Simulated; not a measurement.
# Ta2AlO4: a trial structure relaxed, part 3 of 3

Aim: relax a trial structure of Ta2AlO4 and see where it ends.

DFT PBE+D3(BJ), scalar-relativistic, plane waves, PAW. Earlier steps stand in the parts before.

**5. Spin check on a coarse mesh**

File input.yaml:

```yaml
crystal:
  lattice:
    - [2.9295807063, 0.0, 0.0]
    - [-1.4647903532, 2.5370913141, 0.0]
    - [0.0, 0.0, 11.6052969752]
  atoms:
    - { symbol: Ta, position: [0.0, 0.0, 0.708399609], spin: 1.0 }
    - { symbol: Ta, position: [0.0, 0.0, 0.291600391], spin: 1.0 }
    - { symbol: Al, position: [0.0, 0.0, 0.0] }
    - { symbol: O, position: [0.3333333333, 0.6666666667, 0.8205514782] }
    - { symbol: O, position: [0.3333333333, 0.6666666667, 0.6079217724] }
    - { symbol: O, position: [0.6666666667, 0.3333333333, 0.3920782276] }
    - { symbol: O, position: [0.6666666667, 0.3333333333, 0.1794485218] }
basis:
  ecutwfc: 420
kpoints:
  mp_grid: { grid: [6, 6, 2] }
hamiltonian:
  xc: pbe
  dispersion: d3bj
scf:
  occupations: { method: gaussian, width: 0.1 }
  lower_state_search: "off"
output:
  forces: true
  stress: true
  eigenvalues: true
  populations: true
magnetization:
  spin_polarized: true
```

Run with:

```
$ dft run input.yaml --threads 1 --pin off --max-ram 2560MiB --backend cpu --events-out ev --progress --plain --runs-dir out
```

What it wrote, cut to the lines that bear on the results:

```text
[...]
SCF converged after 21 iterations
Magnetization: 0.0000 μB (26.5000 up, 26.5000 down)
Absolute magnetization: 0.0000 μB (∫|ρ↑−ρ↓|, with the PAW one-centre terms)
Spin contamination: 0.0000 ħ² per cell (⟨S²⟩ above its minimum at these occupations)
[...]
Free energy (F): -22677.290537 eV
[...]
E sigma→0 (E₀):  -22677.286612 eV
Entropy (-TS):   -0.007850 eV (-1.121 meV/atom)
Fermi energy:    11.802994 eV
[...]
       -0.000000      -0.000000       0.271204
  P = ⅓ Tr σ = 0.0387 GPa (0.387 kbar)
--- Band table (eV; the first three rows and the last of 28) ---
[...]
--- Löwdin populations: 7 sites ---
  site symbol       q [e]    m [muB]
     0     Ta     11.8591     0.0000
     1     Ta     11.8591     0.0000
     2     Al      2.5757    -0.0000
     3      O      6.6493    -0.0000
     4      O      6.5445     0.0000
     5      O      6.5445     0.0000
     6      O      6.6493    -0.0000
  spilling = 0.006011 (of n_electrons = 53.000000)
```

Run time: 11 s. Hardware: 1 thread of Arm Neoverse V1, shared host; peak memory 0.38 GiB.

By site:

| atom | Löwdin electrons |
| --- | --- |
| Ta1 | 11.86 |
| Ta2 | 11.86 |
| Al3 | 2.58 |
| O4 | 6.65 |
| O5 | 6.54 |
| O6 | 6.54 |
| O7 | 6.65 |

The Löwdin counts miss 0.32 of the 53 electrons, which the atomic orbitals do not span, so they are no charges.

The same cell is solved with trial moments on Ta. The largest site moment that stays is 0.00 μB and the cell's total 0.00 μB. The workflow keeps spin only above 0.25 μB on a site, so the next run goes without spin.

**6. Final relaxation**

The end of the coarse run is made exact in the group found at a tolerance of 0.06 Å and reduced to its primitive cell.

File input.yaml:

```yaml
crystal:
  lattice:
    - [2.9295807063, 0.0, 0.0]
    - [-1.4647903532, 2.5370913141, 0.0]
    - [0.0, 0.0, 11.6052969752]
  atoms:
    - { symbol: Ta, position: [0.0, 0.0, 0.708399609] }
    - { symbol: Ta, position: [0.0, 0.0, 0.291600391] }
    - { symbol: Al, position: [0.0, 0.0, 0.0] }
    - { symbol: O, position: [0.3333333333, 0.6666666667, 0.8205514782] }
    - { symbol: O, position: [0.3333333333, 0.6666666667, 0.6079217724] }
    - { symbol: O, position: [0.6666666667, 0.3333333333, 0.3920782276] }
    - { symbol: O, position: [0.6666666667, 0.3333333333, 0.1794485218] }
basis:
  ecutwfc: 420
kpoints:
  mp_grid: { grid: [12, 12, 4] }
hamiltonian:
  xc: pbe
  dispersion: d3bj
scf:
  occupations: { method: gaussian, width: 0.1 }
output:
  forces: true
  stress: true
  eigenvalues: true
  write_density: true
  write_potential: true
  elf: true
  volumetric_format: npy
relax:
  adjacent_minimum: "off"
  f_tol: 0.01
  max_steps: 80
  cell: { stress_tol: 0.05 }
```

Run with:

```
$ dft run input.yaml --threads 1 --pin off --max-ram 2560MiB --backend cpu --events-out ev --progress --plain --runs-dir out
```

What it wrote:

```text
Warning: RAYON_NUM_THREADS=1 ignored (pool sized by the plan → 1); use --threads N
[... 10 set-up lines as earlier in the session ...]
Crystal: 7 atoms, lattice volume = 86.258 Å³
Basis set: ecut = 420 eV, 1683 PW (Γ), exchange–correlation on 40×40×160 points (8 copies of the dense FFT grid, shifted against one another)
Bands: 34, of which v1, the nominal top of the filled ones, is band 27 counted from 1 (26 counted from 0)
[... 1 set-up line as earlier in the session ...]
Space group: P-3m1 (ITA 164), of the structure as read, at distance tolerance 4.4e-5 Å
k-points: 69 of 576
[... 10 set-up lines as earlier in the session ...]
SCF iter   1: F=—  HF=-22677.261355 eV  |F-HF|=—  |Δ(HF+E_count)|=         —  Δρ=8.43e-3  dr2=2.43e-1  ethr=1.77e-3  ⟨swp⟩=6.2  Hψ=10466  notcnv=0  defer=1
preconditioner: auto → LDOS  [metal: Δε(μ)=0.015 eV  Ē_g=11.334 eV  σ=0.100 eV  W_gap=0.09  n_scr=14 (ndim 8)  ℏωp=24.3 eV  f_vac=0.022  D(μ)=3.67/eV (n_scr^D=40)  β→1.0]
SCF iter   2: F=—  HF=-22677.242693 eV  |F-HF|=—  |Δ(HF+E_count)|=   1.87e-2  Δρ=2.78e-3  dr2=2.61e-2  ethr=4.58e-4  ⟨swp⟩=1.4  Hψ=2963  notcnv=0  defer=22
SCF iter   3: F=—  HF=-22677.240825 eV  |F-HF|=—  |Δ(HF+E_count)|=   1.87e-3  Δρ=1.82e-3  dr2=3.00e-3  ethr=4.92e-5  ⟨swp⟩=2.5  Hψ=3583  notcnv=0  defer=22
SCF iter   4: F=—  HF=-22677.240108 eV  |F-HF|=—  |Δ(HF+E_count)|=   7.17e-4  Δρ=3.78e-4  dr2=1.44e-4  ethr=5.66e-6  ⟨swp⟩=2.0  Hψ=3791  notcnv=0  defer=22
SCF iter   5: F=—  HF=-22677.240099 eV  |F-HF|=—  |Δ(HF+E_count)|=   8.98e-6  Δρ=1.06e-4  dr2=4.81e-6  ethr=2.72e-7  ⟨swp⟩=2.0  Hψ=3204  notcnv=0  defer=22
SCF iter   6: F=—  HF=-22677.240121 eV  |F-HF|=—  |Δ(HF+E_count)|=   2.18e-5  Δρ=3.77e-5  dr2=6.16e-7  ethr=9.07e-9  ⟨swp⟩=2.0  Hψ=3338  notcnv=0  defer=33
SCF iter   7: F=-22677.240121 eV  HF=-22677.240121 eV  |F-HF|=1.29e-8  |Δ(HF+E_count)|=   4.43e-7  Δρ=1.01e-5  dr2=5.70e-8  ethr=1.89e-10  ⟨swp⟩=15.5  Hψ=19101  notcnv=0
SCF 1 converged in 7 iterations: F = -22677.240121 eV  dr2 = 5.70e-8
relax step   1: F+E_penalty+E_count = -22677.24012136 eV  Δ(F+E_penalty+E_count) = +0.000e0 eV  max|allowed force component| = 1.712e-1 eV/Å  Δτ_max = 0.0000 Å  P = +0.664 GPa  Ω = 86.258 Å³  (7 SCF iters, dr2 threshold 1.00e-7 eV, accepted)
Crystal: 7 atoms, lattice volume = 87.391 Å³
Basis set: ecut = 420 eV, 1695 PW (Γ), exchange–correlation on 40×40×160 points (8 copies of the dense FFT grid, shifted against one another)
[... 2 set-up lines as earlier in the session ...]
iter 1 solved again at ethr=1.20e-4 eV; its pass at ethr=3.10e-3 eV (dr2=6.36e-2 eV) is discarded
SCF iter   1: F=—  HF=-22677.252799 eV  |F-HF|=—  |Δ(HF+E_count)|=         —  Δρ=5.56e-3  dr2=6.22e-2  ethr=1.20e-4  ⟨swp⟩=1.3  Hψ=12502  notcnv=0
preconditioner: auto → LDOS  [metal: Δε(μ)=0.017 eV  Ē_g=11.320 eV  σ=0.100 eV  W_gap=0.10  n_scr=14 (ndim 8)  ℏωp=24.2 eV  f_vac=0.026  D(μ)=3.97/eV (n_scr^D=40)  β→1.0]
SCF iter   2: F=—  HF=-22677.246109 eV  |F-HF|=—  |Δ(HF+E_count)|=   6.69e-3  Δρ=2.10e-3  dr2=3.83e-3  ethr=1.17e-4  ⟨swp⟩=2.6  Hψ=3943  notcnv=0
SCF iter   3: F=—  HF=-22677.245367 eV  |F-HF|=—  |Δ(HF+E_count)|=   7.42e-4  Δρ=1.12e-3  dr2=1.39e-3  ethr=7.23e-6  ⟨swp⟩=2.0  Hψ=4036  notcnv=0
SCF iter   4: F=—  HF=-22677.244884 eV  |F-HF|=—  |Δ(HF+E_count)|=   4.82e-4  Δρ=2.79e-4  dr2=7.57e-5  ethr=2.62e-6  ⟨swp⟩=2.0  Hψ=3997  notcnv=0
SCF iter   5: F=—  HF=-22677.244900 eV  |F-HF|=—  |Δ(HF+E_count)|=   1.52e-5  Δρ=9.42e-5  dr2=5.45e-6  ethr=1.43e-7  ⟨swp⟩=2.0  Hψ=3162  notcnv=0
SCF iter   6: F=-22677.244900 eV  HF=-22677.244900 eV  |F-HF|=1.04e-7  |Δ(HF+E_count)|=   9.53e-8  Δρ=2.71e-5  dr2=3.17e-7  ethr=1.32e-9  ⟨swp⟩=14.6  Hψ=20196  notcnv=0
SCF 2 converged in 6 iterations: F = -22677.244900 eV  dr2 = 3.17e-7
relax step   2: F+E_penalty+E_count = -22677.24489963 eV  Δ(F+E_penalty+E_count) = -4.778e-3 eV  max|allowed force component| = 1.269e-1 eV/Å  Δτ_max = 0.0418 Å  P = -0.406 GPa  Ω = 87.391 Å³  energy of the carried Pulay correction = -4.146e-3 eV  (6 SCF iters, dr2 threshold 7.00e-7 eV, accepted)
Crystal: 7 atoms, lattice volume = 87.517 Å³
iter 1 solved again at ethr=7.85e-5 eV; its pass at ethr=3.10e-3 eV (dr2=4.16e-2 eV) is discarded
SCF iter   1: F=—  HF=-22677.247792 eV  |F-HF|=—  |Δ(HF+E_count)|=         —  Δρ=2.87e-3  dr2=4.10e-2  ethr=7.85e-5  ⟨swp⟩=1.3  Hψ=10680  notcnv=0
preconditioner: auto → LDOS  [metal: Δε(μ)=0.023 eV  Ē_g=11.329 eV  σ=0.100 eV  W_gap=0.13  n_scr=14 (ndim 8)  ℏωp=24.1 eV  f_vac=0.028  D(μ)=3.84/eV (n_scr^D=40)  β→1.0]
SCF iter   2: F=—  HF=-22677.244741 eV  |F-HF|=—  |Δ(HF+E_count)|=   3.05e-3  Δρ=1.09e-3  dr2=6.76e-4  ethr=7.73e-5  ⟨swp⟩=1.0  Hψ=2346  notcnv=0
SCF iter   3: F=—  HF=-22677.244608 eV  |F-HF|=—  |Δ(HF+E_count)|=   1.33e-4  Δρ=5.48e-4  dr2=2.77e-4  ethr=1.28e-6  ⟨swp⟩=2.0  Hψ=4035  notcnv=0
SCF iter   4: F=—  HF=-22677.244545 eV  |F-HF|=—  |Δ(HF+E_count)|=   6.35e-5  Δρ=8.81e-5  dr2=5.91e-6  ethr=5.22e-7  ⟨swp⟩=2.0  Hψ=3774  notcnv=0
SCF iter   5: F=-22677.244546 eV  HF=-22677.244546 eV  |F-HF|=2.36e-7  |Δ(HF+E_count)|=   1.59e-6  Δρ=3.22e-5  dr2=6.54e-7  ethr=1.32e-9  ⟨swp⟩=14.4  Hψ=19961  notcnv=0
SCF 3 converged in 5 iterations: F = -22677.244546 eV  dr2 = 6.54e-7
relax step   3: F+E_penalty+E_count = -22677.24454593 eV  Δ(F+E_penalty+E_count) = +3.537e-4 eV  max|allowed force component| = 1.270e-1 eV/Å  Δτ_max = 0.0091 Å  P = +0.390 GPa  Ω = 87.517 Å³  energy of the carried Pulay correction = -4.604e-3 eV  (5 SCF iters, dr2 threshold 7.00e-7 eV, accepted)
[... from here on, the SCF cycles and remarks between the steps are left out ...]
relax step   4: F+E_penalty+E_count = -22677.24588178 eV  Δ(F+E_penalty+E_count) = -1.336e-3 eV  max|allowed force component| = 5.150e-3 eV/Å  Δτ_max = 0.0094 Å  P = +0.035 GPa  Ω = 87.393 Å³  energy of the carried Pulay correction = -4.155e-3 eV  (5 SCF iters, dr2 threshold 7.00e-7 eV, accepted)
relax step   5: F+E_penalty+E_count = -22677.24557441 eV  Δ(F+E_penalty+E_count) = +3.074e-4 eV  max|allowed force component| = 4.498e-3 eV/Å  Δτ_max = 0.0038 Å  P = -0.044 GPa  Ω = 87.480 Å³  energy of the carried Pulay correction = -4.468e-3 eV  (6 SCF iters, dr2 threshold 6.95e-9 eV, accepted)
relax step   6: F+E_penalty+E_count = -22677.24569518 eV  Δ(F+E_penalty+E_count) = -1.208e-4 eV  max|allowed force component| = 6.081e-4 eV/Å  Δτ_max = 0.0012 Å  P = -0.003 GPa  Ω = 87.449 Å³  energy of the carried Pulay correction = -4.357e-3 eV  (5 SCF iters, dr2 threshold 1.25e-8 eV, accepted)
relax step   7: F+E_penalty+E_count = -22677.25066117 eV  Δ(F+E_penalty+E_count) = -4.966e-3 eV  max|allowed force component| = 3.748e-4 eV/Å  Δτ_max = 0.0000 Å  P = +0.096 GPa  Ω = 87.449 Å³  stress off target by 1.81e-1 GPa  SCF on the basis re-selected at this cell (its energy is not comparable with the rows above)  (6 SCF iters)
relax step   8: F+E_penalty+E_count = -22677.25016771 eV  Δ(F+E_penalty+E_count) = +4.935e-4 eV  max|allowed force component| = 5.531e-3 eV/Å  Δτ_max = 0.0042 Å  P = +0.037 GPa  Ω = 87.603 Å³  energy of the carried Pulay correction = -5.848e-4 eV  (5 SCF iters, dr2 threshold 8.22e-8 eV, accepted)
relax step   9: F+E_penalty+E_count = -22677.25080235 eV  Δ(F+E_penalty+E_count) = -6.346e-4 eV  max|allowed force component| = 5.659e-3 eV/Å  Δτ_max = 0.0000 Å  P = +0.043 GPa  Ω = 87.603 Å³  stress off target by 6.16e-2 GPa  SCF on the basis re-selected at this cell (its energy is not comparable with the rows above)  (5 SCF iters)
relax step  10: F+E_penalty+E_count = -22677.25066766 eV  Δ(F+E_penalty+E_count) = +1.347e-4 eV  max|allowed force component| = 5.973e-4 eV/Å  Δτ_max = 0.0006 Å  P = +0.002 GPa  Ω = 87.641 Å³  energy of the carried Pulay correction = -1.398e-4 eV  (5 SCF iters, dr2 threshold 9.49e-9 eV, accepted)
iter 1 solved again at ethr=8.70e-8 eV; its pass at ethr=3.10e-3 eV (dr2=4.61e-5 eV) is discarded
SCF iter   1: F=—  HF=-22677.250800 eV  |F-HF|=—  |Δ(HF+E_count)|=         —  Δρ=4.65e-6  dr2=9.13e-9  ethr=8.70e-8  ⟨swp⟩=4.0  Hψ=17204  notcnv=0
eigensolver tolerance schedule: the retry pair's looser diagonalisation over-reported the residual by 5051.01 of it (diagonalisation noise at 0.17 of the residual, at the tolerance the schedule requests for it); recorded, not acted on — ethr = c·dr2/N_el stays at c = 1.0e-1
SCF iter   2: F=—  HF=-22677.250786 eV  |F-HF|=—  |Δ(HF+E_count)|=   1.34e-5  Δρ=2.22e-6  dr2=2.75e-9  ethr=1.72e-11  ⟨swp⟩=3.1  Hψ=5487  notcnv=0
SCF iter   3: F=—  HF=-22677.250786 eV  |F-HF|=—  |Δ(HF+E_count)|=  2.55e-11  Δρ=6.62e-7  dr2=3.84e-10  ethr=5.19e-12  ⟨swp⟩=2.5  Hψ=3950  notcnv=0
SCF iter   4: F=-22677.250786 eV  HF=-22677.250786 eV  |F-HF|=2.18e-11  |Δ(HF+E_count)|=  6.55e-11  Δρ=2.09e-7  dr2=3.92e-11  ethr=1.00e-12  ⟨swp⟩=6.7  Hψ=13827  notcnv=0
SCF 11 converged in 4 iterations: F = -22677.250786 eV  dr2 = 3.92e-11
relax step  11: F+E_penalty+E_count = -22677.25078636 eV  Δ(F+E_penalty+E_count) = -1.187e-4 eV  max|allowed force component| = 5.944e-4 eV/Å  Δτ_max = 0.0000 Å  P = +0.003 GPa  Ω = 87.641 Å³  stress off target by 7.14e-3 GPa  SCF on the basis re-selected at this cell (its energy is not comparable with the rows above)  (4 SCF iters)
basis re-selected at this cell: Δ(F+E_penalty+E_count) = -1.187e-4 eV, ΔP = +0.001 GPa vs the last step (what re-selecting the basis moved, of the pressure what is left beyond the Pulay correction that the steps carried, after the strain that the cell walked since its last selection, with what the two solves' SCF thresholds leave and, on support functions, any second-order correction that the steps lacked; it is no measure of the basis error at this ecutwfc). This SCF's stress stands 7.14e-3 GPa from its target on what of the cell is left free (relax.cell.stress_tol is 5.00e-2 GPa) and its largest allowed force component is 5.94e-4 eV/Å (relax.f_tol is 1.00e-2 eV/Å): within both
SCF converged after 4 iterations
Free energy (F): -22677.250786 eV
Harris-Foulkes:  -22677.250786 eV  (|F-HF|=2.18e-11)
Internal energy: -22677.232401 eV  (E = F + TS)
E sigma→0 (E₀):  -22677.241594 eV
Entropy (-TS):   -0.018386 eV (-2.627 meV/atom)
Fermi energy:    11.519156 eV
--- Per-component energies (eV) ---
  E_band       = -361.571028
  E_kinetic    = 1456.234395
  E_local      = -4926.400836  (includes V_loc(G=0)·N_el)
  E_nonlocal   = 231.433394
  E_hartree    = 2031.767964
  E_xc         = -771.718280
  E_vxc        = -813.597544  (∫ρ·V_xc dr)
  E_paw        = -17892.813808  (= ΣΔE_a)
  E_vpaw       = -372.786451  (= ΣTr[D̂ρ^β])
  E_aug_tail   = 0.010225  (compensation charges beyond the density's cutoff)
  E_ewald      = -2803.958744
  E_disp       = -1.786710  (pairwise vdW)
  E_smearing   = -0.018386  (= −TS)
  E_closure    = 0.000000  (closes the sum)
  Σ components = -22677.250786   (vs F -22677.250786, Δ=0.00e0)
--- Forces (eV/Å), atoms counted from 1 ---
  atom   1  Ta    -0.00000000    -0.00000000     0.00041498
  atom   2  Ta     0.00000000     0.00000000    -0.00041498
  atom   3  Al     0.00000000     0.00000000     0.00000000
  atom   4  O     -0.00000000    -0.00000000     0.00033778
  atom   5  O     -0.00000000    -0.00000000    -0.00059443
  atom   6  O      0.00000000     0.00000000     0.00059443
  atom   7  O      0.00000000     0.00000000    -0.00033778
  max |Σ_I F_I| component: 9.25e-17 eV/Å
--- Stress (GPa, compression-positive) ---
        0.000283       0.000000       0.000000
        0.000000       0.000283      -0.000000
        0.000000      -0.000000       0.007141
  P = ⅓ Tr σ = 0.0026 GPa (0.026 kbar)
--- Band table (eV; the first three rows and the last of 69) ---
  k-point 0: bands = ["-56.7340", "-56.7340", "-23.5368", "-23.5354", "-22.8251", "-22.8251", "-22.8251", "-22.8251", "-8.7593", "-8.6872", "-6.9388", "-6.7754", "2.7431", "4.1757", "5.1510", "6.5019", "6.5019", "6.5252", "6.5252", "7.6113", "7.6113", "7.6311", "7.6311", "8.1701", "8.8707", "12.8757", "12.9544", "13.7549", "14.6839", "14.8529", "14.8529", "14.8533", "14.8533", "16.1313"]
  k-point 1: bands = ["-56.7340", "-56.7340", "-23.5368", "-23.5354", "-22.8251", "-22.8251", "-22.8251", "-22.8251", "-8.7538", "-8.6933", "-6.9317", "-6.7820", "2.7801", "3.9991", "5.4003", "6.5023", "6.5023", "6.5246", "6.5246", "7.6121", "7.6121", "7.6303", "7.6303", "7.7677", "9.2258", "12.5444", "13.2165", "13.7527", "14.7246", "14.8496", "14.8496", "14.8565", "14.8565", "16.0782"]
  k-point 2: bands = ["-56.7340", "-56.7340", "-23.5368", "-23.5354", "-22.8251", "-22.8251", "-22.8250", "-22.8250", "-8.7470", "-8.7007", "-6.9239", "-6.7893", "2.8226", "3.8548", "5.6392", "6.5029", "6.5029", "6.5244", "6.5244", "7.4582", "7.6132", "7.6132", "7.6294", "7.6294", "9.4681", "12.3611", "13.3244", "13.7504", "14.7688", "14.8482", "14.8482", "14.8580", "14.8580", "16.0234"]
  k-point 68: bands = ["-56.6432", "-56.6432", "-23.7161", "-23.7161", "-23.5043", "-23.5043", "-23.2300", "-23.2295", "-7.4989", "-7.4989", "-6.9919", "-6.9919", "4.4509", "4.4509", "5.4501", "5.4629", "5.9111", "5.9111", "6.4936", "6.4936", "7.4357", "7.6345", "8.1437", "8.1437", "11.4343", "11.4343", "11.8800", "11.8800", "12.0749", "14.2656", "14.5941", "17.0730", "17.0730", "17.3496"]
--- Relaxed structure (8 steps of the walk, 8 accepted, 3 SCFs on fresh bases) ---
  F+E_penalty+E_count = -22677.25078636 eV   max|allowed force component| = 5.944e-4 eV/Å   (the final SCF, on the basis selected at the relaxed cell)
  cell:  # Å, volume = 87.6407 Å³
    - [2.9339097129407063, 2.891004247171761e-11, 1.3628213744237517e-18]
    - [-1.46695485649539, 2.5408403438021065, 1.5486402682817763e-29]
    - [5.398706627270192e-18, 3.116944724672017e-18, 11.756597618812407]
  atoms:
    - { symbol: Ta, position: [-2.618081138039519e-19, -1.3090405690420145e-19, 0.7068530233835236] }
    - { symbol: Ta, position: [2.618081138039508e-19, 1.3090405690420318e-19, 0.29314697661647643] }
    - { symbol: Al, position: [-5.496658028937295e-34, -3.338718884582512e-34, 7.840862639785552e-21] }
    - { symbol: O, position: [0.3333333333333333, 0.6666666666666669, 0.8163397731018196] }
    - { symbol: O, position: [0.3333333333333333, 0.6666666666666669, 0.6076553733943559] }
    - { symbol: O, position: [0.6666666666666667, 0.3333333333333334, 0.3923446266056441] }
    - { symbol: O, position: [0.6666666666666667, 0.3333333333333334, 0.18366022689818068] }
```

Wall time 2.2 min (1 thread of Arm Neoverse V1, shared host); peak memory 0.46 GiB.

Step by step:

| step | E - E(step 1) (eV/cell) | largest force component (eV/Å) | pressure (GPa) | volume (Å³) |
| --- | --- | --- | --- | --- |
| 1 | 0.0000 | 0.1712 | 0.66 | 86.26 |
| 2 | -0.0048 | 0.1269 | -0.41 | 87.39 |
| 3 | -0.0044 | 0.1270 | 0.39 | 87.52 |
| 4 | -0.0058 | 0.0052 | 0.04 | 87.39 |
| 5 | -0.0055 | 0.0045 | -0.04 | 87.48 |
| 6 | -0.0056 | 0.0006 | 0.00 | 87.45 |
| 7 | -0.0105 | 0.0004 | 0.10 | 87.45 |
| 8 | -0.0100 | 0.0055 | 0.04 | 87.60 |
| 9 | -0.0107 | 0.0057 | 0.04 | 87.60 |
| 10 | -0.0105 | 0.0006 | 0.00 | 87.64 |
| 11 | -0.0107 | 0.0006 | 0.00 | 87.64 |

Step 1 is the start. Steps 7, 9, 11 each repeat the geometry before them on a plane-wave basis chosen anew, so the energy can jump there without any move.

|  | before | after | change |
| --- | --- | --- | --- |
| a (Å) | 2.930 | 2.934 | +0.1 % |
| b (Å) | 2.930 | 2.934 | +0.1 % |
| c (Å) | 11.605 | 11.757 | +1.3 % |
| volume (Å³/atom) | 12.32 | 12.52 | +1.6 % |
| shortest distance (Å) | 2.054 | 2.057 | +0.1 % |
| space group (0.01 Å) | P-3m1 | P-3m1 | same |

Forces and stress were held to the start's 12 operations: a distortion of lower symmetry was not tested.

Density in a lattice plane of the grid's cell (edges 2.93 and 11.76 Å, at 0.000 of the third edge), which holds Ta and Al.

Values in e/Å³, 12 rows by 6 columns:
```
0.12 0.12 0.11 0.10 0.11 0.12
0.12 0.15 0.31 0.49 0.31 0.15
4.07 2.43 0.44 0.33 0.44 2.43
4.16 2.59 0.49 0.38 0.49 2.59
0.10 0.13 0.27 0.42 0.27 0.13
0.01 0.02 0.03 0.04 0.03 0.02
0.10 0.13 0.27 0.42 0.27 0.13
4.16 2.59 0.49 0.38 0.49 2.59
4.07 2.43 0.44 0.33 0.44 2.43
0.12 0.15 0.31 0.49 0.31 0.15
0.12 0.12 0.11 0.10 0.11 0.12
0.07 0.12 0.22 0.19 0.22 0.12
```
Columns run along the first of these edges and rows up along the second, over one cell in 6 and 12 even steps from the bottom left corner. Atoms in the plane (fractional): Ta at (1.00, 0.71), Ta at (0.00, 0.29), Al at (1.00, 0.00).

ELF in the same plane.

Ten even steps from ' ' (0.01) to '@' (0.83):
```
::==**++**==
--::......::
....++##++..
::..++##++..
%%##..--..##
  %%--::--%%
@@++::++::++
....**%%**..
    --++--  
            
    --++--  
....**%%**..
@@++::++::++
  %%--::--%%
%%##..--..##
::..++##++..
....++##++..
--::......::
::==**++**==
%%::@@@@@@::
```
Columns run along the first of these edges and rows up along the second, over one cell in 6 and 20 even steps from the bottom left corner. Atoms in the plane (fractional): Ta at (1.00, 0.71), Ta at (0.00, 0.29), Al at (1.00, 0.00).

Both are smooth fields of the valence electrons: close to the nuclei they are not physical.

Maxima of ELF outside the ion cores: 0.88 beside O, off the lines to its neighbours, 0.6 Å from O; 0.85 in the shell around O, 0.6 Å from O; 0.83 on the Al–Al line, 1.0 Å from Al.

**7. Summary of results**

The summary covers parts 1 to 3. Changes of volume or cell count from the first structure of part 1.

| quantity | value |
| --- | --- |
| symmetry at the end (tolerance 0.05 Å) | space group P-3m1 (No. 164) |
| conventional cell | a = 2.934 Å, b = 2.934 Å, c = 11.757 Å, α = 90.00°, β = 90.00°, γ = 120.00° |
| volume | 12.52 Å³/atom |
| energy over the elements (uncorrected; H, N, O, F and Cl as molecules) | -1.95 eV/atom |
| gap on the mesh | none (metal) |

**Reading.** The space group P-3m1 (No. 164) is kept, and the volume per atom grows by 12.4 % from the first guess. A negative formation energy is needed for stability but isn't enough; other structures and compounds were not set against it here. No finished test with a distortion of lower symmetry is shown, so the end may be a saddle point. The runs treat Ta without spin-orbit coupling. A spin-polarised run here lost its starting moments, which speaks against magnetism, though one start doesn't rule it out. Other magnetic orders were not searched.
